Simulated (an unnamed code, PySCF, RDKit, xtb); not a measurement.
# Which structure has the formula CH4MgNO−?, part 2 of 2

Only the formula CH4MgNO− is given (charge -1). Aim: find the structure of lowest free energy at 298.15 K, then its properties.

xtb, the unnamed code and PySCF; isolated molecules.

### 11 c911b at MP2/def2-TZVPPD

Input file input.yaml:

```yaml
crystal:
  periodic: [false, false, false]
  atoms:
    - {symbol: C, position_ang: [0.838017, 0.295058, 0.633004]}
    - {symbol: Mg, position_ang: [-0.781181, -0.819251, -0.933253]}
    - {symbol: "N", position_ang: [-0.126044, 1.005752, 0.107176]}
    - {symbol: O, position_ang: [0.961821, -0.931217, 0.361714]}
    - {symbol: H, position_ang: [-0.133827, 1.976801, 0.392064]}
    - {symbol: H, position_ang: [-0.348962, -0.847188, -2.681536]}
    - {symbol: H, position_ang: [1.571826, 0.760771, 1.334065]}
    - {symbol: H, position_ang: [-2.238760, -1.580074, -0.197849]}
basis:
  gaussian:
    orbitals: def2-TZVPPD.json
total_charge: -1
magnetization:
  spin_polarized: false
  initial_magnetization: 0
correlation:
  method: mp2
  frozen_orbitals: {H: 0, C: 1, "N": 1, O: 1, Mg: 1}
```

The basis set def2-TZVPPD is read from a file made from the Basis Set Exchange's data (not shown).

The run is started by

```console
$ dft run input.yaml --threads 2 --pin off --max-ram 4350MiB --events-out events.jsonl --progress --plain --runs-dir runs
```

What it wrote, cut to the lines that bear on the results:

```text
Warning: RAYON_NUM_THREADS=2 ignored (pool sized by the plan → 2); use --threads N
Functional definition: HF
  name "HF"
[...]
1372 factors; integrals over basis functions are off by at most 1.5e-3 eV
[...]
mean field -10047.38738989 eV, -369.2346762149 hartree, gradient 1.9e-6 eV, S^2 0.000000; 0 other end points of the search recorded, 0 dependent functions left out
4 core orbitals not correlated: weight in the atoms' cores, before any rotation towards them, 1.000 or more for the frozen orbitals, at most 0.000 for the correlated occupied ones
reference -10047.38738989 eV, -369.2346762149 hartree; 15, 15 occupied and 198, 198 virtual orbitals, 1372 factors
second order -22.87798213 eV of doubles, -0.00000000 eV of singles
Total energy: -10070.26537202 eV, -370.0754265508 hartree
```

It took 4.2 s on 2 threads of Arm Neoverse V1, shared host.

### 12 c198b at CCSD(T)/def2-SVPD

Input file input.yaml:

```yaml
crystal:
  periodic: [false, false, false]
  atoms:
    - symbol: C
      position_ang: [0.080479, 0.489685, 1.739383]
    - symbol: Mg
      position_ang: [-0.296642, 1.648743, -1.063309]
    - symbol: "N"
      position_ang: [-0.279317, 1.519669, 0.973696]
    - symbol: O
      position_ang: [0.088506, 0.418957, 2.974214]
    - symbol: H
      position_ang: [0.407700, -0.396090, 1.139524]
    - symbol: H
      position_ang: [-0.852922, 3.229382, -1.679046]
    - symbol: H
      position_ang: [-0.567850, 2.298270, 1.565215]
    - symbol: H
      position_ang: [0.231910, 0.204452, -1.959952]
basis:
  gaussian: {orbitals: def2-SVPD}
total_charge: -1
correlation: {method: ccsd_t, frozen_orbitals: {H: 0, C: 1, "N": 1, O: 1, Mg: 1}}
```

The run is started by

```console
$ dft run input.yaml --threads 2 --pin off --max-ram 4350MiB --events-out events.jsonl --progress --plain --runs-dir runs
```

What it wrote, cut to the lines that bear on the results:

```text
Warning: RAYON_NUM_THREADS=2 ignored (pool sized by the plan → 2); use --threads N
[... 2 set-up lines as earlier in the session ...]
[...]
1091 factors; integrals over basis functions are off by at most 1.1e-3 eV
[...]
mean field -10040.25695984 eV, -368.9726377434 hartree, gradient 1.7e-6 eV, S^2 0.000000; 0 other end points of the search recorded, 0 dependent functions left out
4 core orbitals not correlated: weight in the atoms' cores, before any rotation towards them, 1.000 or more for the frozen orbitals, at most 0.000 for the correlated occupied ones
reference -10040.25695984 eV, -368.9726377434 hartree; 15, 15 occupied and 97, 97 virtual orbitals, 1091 factors
second order -15.70870227 eV of doubles, -0.00000000 eV of singles
cycle   1  -15.82630534 eV  change   -1.2e-1 eV  update   1.2e-1
[...]
cycle  11  -16.47041474 eV  change    2.7e-5 eV  update   9.8e-6
perturbative correction -0.59210213 eV, -0.0217593520 hartree
Total energy: -10057.31947671 eV, -369.5996736732 hartree
```

It took 17 s on 2 threads of Arm Neoverse V1, shared host; peak memory 0.66 GiB.

### 13 Putting it together

Energies in kcal/mol from c911b; G adds the thermal terms to the CCSD(T)/def2-SVPD + MP2/def2-TZVPPD - MP2/def2-SVPD energy.

| label | SMILES | spin | PBE0-D3(BJ)/def2-SVPD | HF/def2-SVPD | MP2/def2-SVPD | CCSD(T)/def2-SVPD + MP2/def2-TZVPPD - MP2/def2-SVPD | G | share at equilibrium | T1 |
| --- | --- | --- | --- | --- | --- | --- | --- | --- | --- |
| c911b | [CH]1[NH][MgH2][O]1 ‡ | singlet | 0.0 | 0.0 | 0.0 | 0.0 | 0.0 | 88.8 % | 0.015 |
| c198b | [O][CH][NH][MgH2] ‡ | singlet | 0.3 | -0.2 | 1.5 | 1.7 | 1.2 | 11.1 % | 0.015 |
| c894a | [NH][CH][O][MgH2] ‡ | singlet | 5.5 | 3.9 | 6.2 | 5.0 | 4.1 | 0.1 % | 0.014 |

‡ marks the bonded skeleton alone, with all bonds drawn single: no Lewis structure was assigned that passes a check against the bond lengths.

Lowest found: c911b, `[CH]1[NH][MgH2][O]1` ‡, a singlet of point group Cs. Bond lengths: C1–N3 1.308 Å, Mg2–N3 2.201 Å, C1–O4 1.262 Å, Mg2–O4 2.174 Å, N3–H5 1.012 Å, Mg2–H6 1.801 Å, C1–H7 1.117 Å, Mg2–H8 1.801 Å. Some angles: C1–N3–Mg2 87.6°, N3–C1–O4 120.9°, N3–Mg2–O4 61.5°, C1–O4–Mg2 90.0°, C1–N3–H5 114.4°, Mg2–N3–H5 157.9°, N3–C1–H7 120.7°, O4–C1–H7 118.4°, N3–Mg2–H6 113.6°, N3–Mg2–H8 113.5°.

```xyz
8

C     0.8380    0.2951    0.6330
Mg   -0.7812   -0.8193   -0.9333
N    -0.1260    1.0058    0.1072
O     0.9618   -0.9312    0.3617
H    -0.1338    1.9768    0.3921
H    -0.3490   -0.8472   -2.6815
H     1.5718    0.7608    1.3341
H    -2.2388   -1.5801   -0.1978
```

‡ marks the bonded skeleton alone, with all bonds drawn single: no Lewis structure was assigned that passes a check against the bond lengths.

### 14 Density, orbitals and dipole (PBE0/def2-TZVPD)

Input file input.yaml:

```yaml
crystal:
  periodic: [false, false, false]
  atoms:
    - {symbol: C, position_ang: [0.838017, 0.295058, 0.633004]}
    - {symbol: Mg, position_ang: [-0.781181, -0.819251, -0.933253]}
    - {symbol: N, position_ang: [-0.126044, 1.005752, 0.107176]}
    - {symbol: O, position_ang: [0.961821, -0.931217, 0.361714]}
    - {symbol: H, position_ang: [-0.133827, 1.976801, 0.392064]}
    - {symbol: H, position_ang: [-0.348962, -0.847188, -2.681536]}
    - {symbol: H, position_ang: [1.571826, 0.760771, 1.334065]}
    - {symbol: H, position_ang: [-2.238760, -1.580074, -0.197849]}
basis:
  gaussian:
    orbitals: def2-TZVPD
total_charge: -1
hamiltonian:
  xc: pbe0
output: {forces: true, orbitals: {seedname: orbitals}}
```

The run is started by

```console
$ dft run input.yaml --threads 2 --pin off --max-ram 4350MiB --events-out events.jsonl --progress --plain --runs-dir runs
```

What it wrote, cut to the lines that bear on the results:

```text
Warning: RAYON_NUM_THREADS=2 ignored (pool sized by the plan → 2); use --threads N
[... 2 set-up lines as earlier in the session ...]
[...]
1049 factors; their error is unknown
[...]
mean field -10079.19253140 eV, -370.4034936070 hartree, gradient 5.5e-5 eV, S^2 0.000000; 0 other end points of the search recorded, 0 dependent functions left out
[...]
reference -10079.19258209 eV, -370.4034954696 hartree; 19, 19 occupied and 166, 166 virtual orbitals, 1049 factors
[...]
Atom 3 at     0.961821    -0.931217     0.361714 Å, force    -0.032603     0.134084     0.015731 eV/Å
Atom 4 at    -0.133827     1.976801     0.392064 Å, force     0.044946    -0.102973     0.003395 eV/Å
Atom 5 at    -0.348962    -0.847188    -2.681536 Å, force    -0.014405    -0.009567    -0.000695 eV/Å
Atom 6 at     1.571826     0.760771     1.334065 Å, force    -0.133518    -0.096505    -0.131740 eV/Å
Atom 7 at    -2.238760    -1.580074    -0.197849 Å, force    -0.002681    -0.005612    -0.017070 eV/Å
Dipole moment:     0.791057     0.973788     0.892142 e Å
```

Run time: 4.2 s. Hardware: 2 threads of Arm Neoverse V1, shared host.

### 15 Frequencies after a tight-binding relaxation (GFN2-xTB)

Input file start.xyz:

```xyz
8
c911b
C      0.838017     0.295058     0.633004
Mg    -0.781181    -0.819251    -0.933253
N     -0.126044     1.005752     0.107176
O      0.961821    -0.931217     0.361714
H     -0.133827     1.976801     0.392064
H     -0.348962    -0.847188    -2.681536
H      1.571826     0.760771     1.334065
H     -2.238760    -1.580074    -0.197849
```

The run is started by

```console
$ xtb start.xyz --gfn 2 --ohess tight --chrg -1
```

What it wrote, cut to the lines that bear on the results:

```text
[...]
         ::                     SUMMARY                     ::
         :::::::::::::::::::::::::::::::::::::::::::::::::::::
         :: total energy             -11.978393680439 Eh    ::
         :: gradient norm              0.000178129156 Eh/a0 ::
         :: HOMO-LUMO gap              4.093766991385 eV    ::
         ::.................................................::
         :: SCC energy               -12.079921698016 Eh    ::
         :: -> isotropic ES            0.206143674140 Eh    ::
         :: -> anisotropic ES          0.008516490190 Eh    ::
         :: -> anisotropic XC          0.002284301415 Eh    ::
         :: -> dispersion             -0.006440472215 Eh    ::
         :: repulsion energy           0.101528017577 Eh    ::
         :: add. restraining           0.000000000000 Eh    ::
         :: total charge              -1.000000000000 e     ::
         :::::::::::::::::::::::::::::::::::::::::::::::::::::
[...]
          | TOTAL ENERGY              -11.978393680439 Eh   |
          | TOTAL ENTHALPY            -11.930924029099 Eh   |
          | TOTAL FREE ENERGY         -11.964912393007 Eh   |
          | GRADIENT NORM               0.000178101721 Eh/α |
[...]
```

### 16 Electronic excitations (TD-B3LYP/def2-SVPD)

An in-house driver calls PySCF's response routines at TD-B3LYP/def2-SVPD; it has no typed input.

What it wrote:

```text
coarse grid: 7344 points
cycle   1  E = -370.2703351913  dE =  3.043e-01  |g| = 8.365e-01  |ddm| = 3.697e+00
cycle   2  E = -369.7042589387  dE =  5.661e-01  |g| = 1.848e+00  |ddm| = 3.919e+00
cycle   3  E = -370.4087857233  dE = -7.045e-01  |g| = 3.051e-01  |ddm| = 3.426e+00
cycle   4  E = -370.4259678293  dE = -1.718e-02  |g| = 1.486e-01  |ddm| = 3.744e-01
cycle   5  E = -370.4307286110  dE = -4.761e-03  |g| = 1.438e-02  |ddm| = 1.458e-01
cycle   6  E = -370.4307952438  dE = -6.663e-05  |g| = 5.330e-03  |ddm| = 3.208e-02
cycle   7  E = -370.4308023372  dE = -7.093e-06  |g| = 9.671e-04  |ddm| = 7.853e-03
final grid: 66432 points
cycle   8  E = -370.4784485743  dE = -1.409e-05  |g| = 4.729e-03  |ddm| = 4.095e-02
cycle   9  E = -370.4784318418  dE =  1.673e-05  |g| = 1.008e-02  |ddm| = 1.162e-02
cycle  10  E = -370.4784531378  dE = -2.130e-05  |g| = 1.000e-03  |ddm| = 8.188e-03
cycle  11  E = -370.4784533701  dE = -2.323e-07  |g| = 1.577e-04  |ddm| = 1.035e-03
cycle  12  E = -370.4784533743  dE = -4.174e-09  |g| = 8.453e-05  |ddm| = 2.297e-04
cycle  13  E = -370.4784533757  dE = -1.438e-09  |g| = 1.744e-05  |ddm| = 8.779e-05
cycle  14  E = -370.4784533758  dE = -7.248e-11  |g| = 2.126e-06  |ddm| = 2.726e-05
converged SCF energy = -370.4784533758

Static polarisability (au): isotropic 69.802, principal 64.096 69.265 76.044

Singlet excitations
state   eV       nm        f      main configurations
  1   3.9460    314.2   0.00072   H->L 0.93
  2   4.1399    299.5   0.00006   H->L+1 0.93
  3   4.5632    271.7   0.00086   H->L+2 0.96
  4   4.8431    256.0   0.05663   H-1->L 0.97
  5   4.9330    251.3   0.02345   H->L+3 0.98
  6   5.0184    247.1   0.04962   H->L+4 0.89
  7   5.0362    246.2   0.05507   H-1->L+1 0.91
  8   5.3814    230.4   0.07210   H-1->L+2 0.61, H-2->L 0.27

Triplet excitations (Tamm-Dancoff, eV): 3.8983 4.0716 4.3810
```

The roots found:

```csv
excited state,energy (eV),strength
1,3.946,0.0007
2,4.140,0.0001
3,4.563,0.0009
4,4.843,0.0566
5,4.933,0.0234
6,5.018,0.0496
7,5.036,0.0551
8,5.381,0.0721
```

### 17 NMR shieldings (GIAO PBE0/pcSseg-1)

An in-house driver calls PySCF's response routines at GIAO PBE0/pcSseg-1; it has no typed input.

What it wrote:

```text
coarse grid: 7344 points
cycle   1  E = -370.1262299429  dE =  3.211e-01  |g| = 8.123e-01  |ddm| = 2.487e+00
cycle   2  E = -369.8279956358  dE =  2.982e-01  |g| = 1.494e+00  |ddm| = 1.900e+00
cycle   3  E = -370.2497646893  dE = -4.218e-01  |g| = 2.651e-01  |ddm| = 1.402e+00
cycle   4  E = -370.2632997602  dE = -1.354e-02  |g| = 9.653e-02  |ddm| = 2.377e-01
cycle   5  E = -370.2651738528  dE = -1.874e-03  |g| = 1.799e-02  |ddm| = 6.573e-02
cycle   6  E = -370.2652446500  dE = -7.080e-05  |g| = 4.793e-03  |ddm| = 1.588e-02
cycle   7  E = -370.2652504281  dE = -5.778e-06  |g| = 4.446e-04  |ddm| = 4.717e-03
final grid: 66432 points
cycle   8  E = -370.2981743643  dE = -2.832e-06  |g| = 1.011e-02  |ddm| = 1.294e-02
cycle   9  E = -370.2981119952  dE =  6.237e-05  |g| = 2.048e-02  |ddm| = 1.841e-02
cycle  10  E = -370.2981930332  dE = -8.104e-05  |g| = 1.238e-03  |ddm| = 1.351e-02
cycle  11  E = -370.2981933432  dE = -3.100e-07  |g| = 2.313e-04  |ddm| = 1.023e-03
cycle  12  E = -370.2981933535  dE = -1.028e-08  |g| = 7.342e-05  |ddm| = 1.663e-04
cycle  13  E = -370.2981933544  dE = -8.332e-10  |g| = 3.472e-05  |ddm| = 6.248e-05
cycle  14  E = -370.2981933546  dE = -2.318e-10  |g| = 5.857e-06  |ddm| = 2.244e-05
converged SCF energy = -370.2981933546

GIAO shielding tensors (ppm)
atom      isotropic    diamagn.    paramagn.     s11        s22        s33       span
  0 C       11.780     246.043    -234.263    -79.816     26.391     88.765    168.580
  1 Mg     484.821     710.466    -225.644    452.299    461.091    541.073     88.774
  2 N       76.074     326.399    -250.325   -105.332    158.018    175.537    280.869
  3 O       26.398     401.626    -375.229   -128.114    -31.911    239.219    367.333
  4 H       26.996      33.283      -6.287     24.221     26.953     29.814      5.593
  5 H       27.213      28.395      -1.182     25.284     25.303     31.053      5.769
  6 H       22.994      28.051      -5.057     19.606     22.381     26.997      7.391
  7 H       27.214      28.424      -1.211     25.288     25.302     31.052      5.765
```

Isotropic shieldings (absolute, not shifts):

```csv
atoms,shielding (ppm)
C1,11.8
Mg2,484.8
N3,76.1
O4,26.4
H5,27.00
H6,27.21
H7,22.99
H8,27.21
```

### 18 One electron fewer at the same geometry (PBE0/def2-TZVPD)

Input file input.yaml:

```yaml
crystal:
  periodic: [false, false, false]
  atoms:
    - symbol: C
      position_ang: [0.838017, 0.295058, 0.633004]
    - symbol: Mg
      position_ang: [-0.781181, -0.819251, -0.933253]
    - symbol: N
      position_ang: [-0.126044, 1.005752, 0.107176]
    - symbol: O
      position_ang: [0.961821, -0.931217, 0.361714]
    - symbol: H
      position_ang: [-0.133827, 1.976801, 0.392064]
    - symbol: H
      position_ang: [-0.348962, -0.847188, -2.681536]
    - symbol: H
      position_ang: [1.571826, 0.760771, 1.334065]
    - symbol: H
      position_ang: [-2.238760, -1.580074, -0.197849]
basis:
  gaussian: {orbitals: def2-TZVPD}
hamiltonian: {xc: {name: PBE0}}
magnetization: {spin_polarized: true, initial_magnetization: 1}
```

The run is started by

```console
$ dft run input.yaml --threads 2 --pin off --max-ram 4350MiB --events-out events.jsonl --progress --plain --runs-dir runs
```

What it wrote, cut to the lines that bear on the results:

```text
Warning: RAYON_NUM_THREADS=2 ignored (pool sized by the plan → 2); use --threads N
[... 2 set-up lines as earlier in the session ...]
[...]
1049 factors; their error is unknown
[...]
mean field -10075.71037278 eV, -370.2755266380 hartree, gradient 2.4e-5 eV, S^2 0.775696; 5 other end points of the search recorded, 0 dependent functions left out
reference -10075.71042306 eV, -370.2755284856 hartree; 19, 18 occupied and 166, 167 virtual orbitals, 1049 factors
Total energy: -10075.71042306 eV, -370.2755284856 hartree
```

It took 11 s on 2 threads of Arm Neoverse V1, shared host.

Difference from the parent: 3.48 eV.

### 19 The triplet at the same geometry (PBE0/def2-TZVPD)

Input file input.yaml:

```yaml
crystal:
  periodic: [false, false, false]
  atoms:
    - {symbol: C, position_ang: [0.838017, 0.295058, 0.633004]}
    - {symbol: Mg, position_ang: [-0.781181, -0.819251, -0.933253]}
    - {symbol: N, position_ang: [-0.126044, 1.005752, 0.107176]}
    - {symbol: O, position_ang: [0.961821, -0.931217, 0.361714]}
    - {symbol: H, position_ang: [-0.133827, 1.976801, 0.392064]}
    - {symbol: H, position_ang: [-0.348962, -0.847188, -2.681536]}
    - {symbol: H, position_ang: [1.571826, 0.760771, 1.334065]}
    - {symbol: H, position_ang: [-2.238760, -1.580074, -0.197849]}
basis:
  gaussian:
    orbitals: def2-TZVPD
total_charge: -1
magnetization:
  spin_polarized: true
  initial_magnetization: 2
hamiltonian:
  xc: pbe0
```

The run is started by

```console
$ dft run input.yaml --threads 2 --pin off --max-ram 4350MiB --events-out events.jsonl --progress --plain --runs-dir runs
```

What it wrote, cut to the lines that bear on the results:

```text
Warning: RAYON_NUM_THREADS=2 ignored (pool sized by the plan → 2); use --threads N
[... 2 set-up lines as earlier in the session ...]
[...]
1049 factors; their error is unknown
[...]
mean field -10075.05485187 eV, -370.2514366889 hartree, gradient 8.6e-6 eV, S^2 2.021067; 9 other end points of the search recorded, 0 dependent functions left out
reference -10075.05489184 eV, -370.2514381575 hartree; 20, 18 occupied and 165, 167 virtual orbitals, 1049 factors
Total energy: -10075.05489184 eV, -370.2514381575 hartree
```

Run time: 23 s. Hardware: 2 threads of Arm Neoverse V1, shared host; peak memory 0.6 GiB.

It lies 4.14 eV above the singlet.

### 20 Stability of the closed-shell solution (PBE0/def2-SVP)

Input file calc.py:

```python
# CH4MgNO
from pyscf import gto, dft

molecule = gto.M(
    atom='''
C    0.838017   0.295058   0.633004
Mg  -0.781181  -0.819251  -0.933253
N   -0.126044   1.005752   0.107176
O    0.961821  -0.931217   0.361714
H   -0.133827   1.976801   0.392064
H   -0.348962  -0.847188  -2.681536
H    1.571826   0.760771   1.334065
H   -2.238760  -1.580074  -0.197849
''',
    charge=-1,
    basis='def2-svp',
    max_memory=3100,
    spin=0,
    verbose=3,
)

myscf = dft.RKS(molecule)
myscf.xc = 'pbe0'
myscf = myscf.density_fit(auxbasis='def2-universal-jkfit')
myscf.grids.level = 3
myscf.max_cycle = 100
myscf.kernel()
if not myscf.converged:
    myscf = myscf.newton().run(myscf.mo_coeff, myscf.mo_occ)

e_tot = myscf.e_tot
print(f'total energy: {e_tot:.8f} hartree')
mo_i, mo_e, stable_i, stable_e = myscf.stability(internal=True, external=True, return_status=True)
print('stable: internal', stable_i, 'external', stable_e)
```

The run is started by

```console
$ OMP_NUM_THREADS=2 python calc.py
```

What it wrote:

```text
converged SCF energy = -370.129821357389
total energy: -370.12982136 hartree
<class 'pyscf.df.df_jk.DFRKS'> wavefunction is stable in the internal stability analysis
<class 'pyscf.df.df_jk.DFRKS'> wavefunction is stable in the real -> complex stability analysis
<class 'pyscf.df.df_jk.DFRKS'> wavefunction is stable in the RHF/RKS -> UHF/UKS stability analysis
stable: internal True external True
```

### 21 Summary of results

The summary covers parts 1 to 2.

| quantity | value |
| --- | --- |
| lowest structure found | [CH]1[NH][MgH2][O]1 ‡, singlet, Cs |
| next finalist | [O][CH][NH][MgH2] ‡, singlet, 1.2 kcal/mol higher in G |
| share at equilibrium, among the finalists | 88.8 % |
| funnel | 104 starts, 70 minima at GFN2-xTB, 8 screening runs, 1 rescued, 4 relaxed, 3 ranked |
| harmonic wavenumbers, lowest and highest (PBE0-D3(BJ)/def2-SVPD) | 182 and 3635 cm⁻¹ |
| rotational constants, same geometry | 0.3633, 0.1872, 0.1337 cm⁻¹ |
| HOMO energy (PBE0/def2-TZVPD) | -1.44 eV |
| LUMO energy (PBE0/def2-TZVPD) | 3.45 eV |
| HOMO–LUMO gap (to an unbound level, set by the basis) (PBE0/def2-TZVPD) | 4.89 eV |
| lowest excitation (TD-B3LYP/def2-SVPD) | 3.95 eV (f = 0.001) |
| strongest of the states computed, same level | 5.38 eV (f = 0.072) |
| lowest triplet excitation, same level, Tamm-Dancoff | 3.90 eV |
| vertical detachment energy | 3.48 eV |
| vertical triplet less singlet | +4.14 eV |

**Reading.** The lowest structure found is `[CH]1[NH][MgH2][O]1` ‡. The next finalist is drawn with the same bonds, or is the same ion pair with the metal elsewhere. At 1.2 kcal/mol the two aren't resolved. PBE0-D3(BJ)/def2-SVPD and MP2/def2-SVPD already put its bonding pattern lowest among the structures in one piece; HF/def2-SVPD favours the singlet [O][CH][NH][MgH2] ‡. In an anion, excitations above the detachment energy lie in the continuum and hang on the basis, so they needn't be bound states. Lowest found is not proven lowest: the search is finite, and each finalist counts with one conformer. Patterns outside the rules of the enumeration were met only by chance.

‡ marks the bonded skeleton alone, with all bonds drawn single: no Lewis structure was assigned that passes a check against the bond lengths.
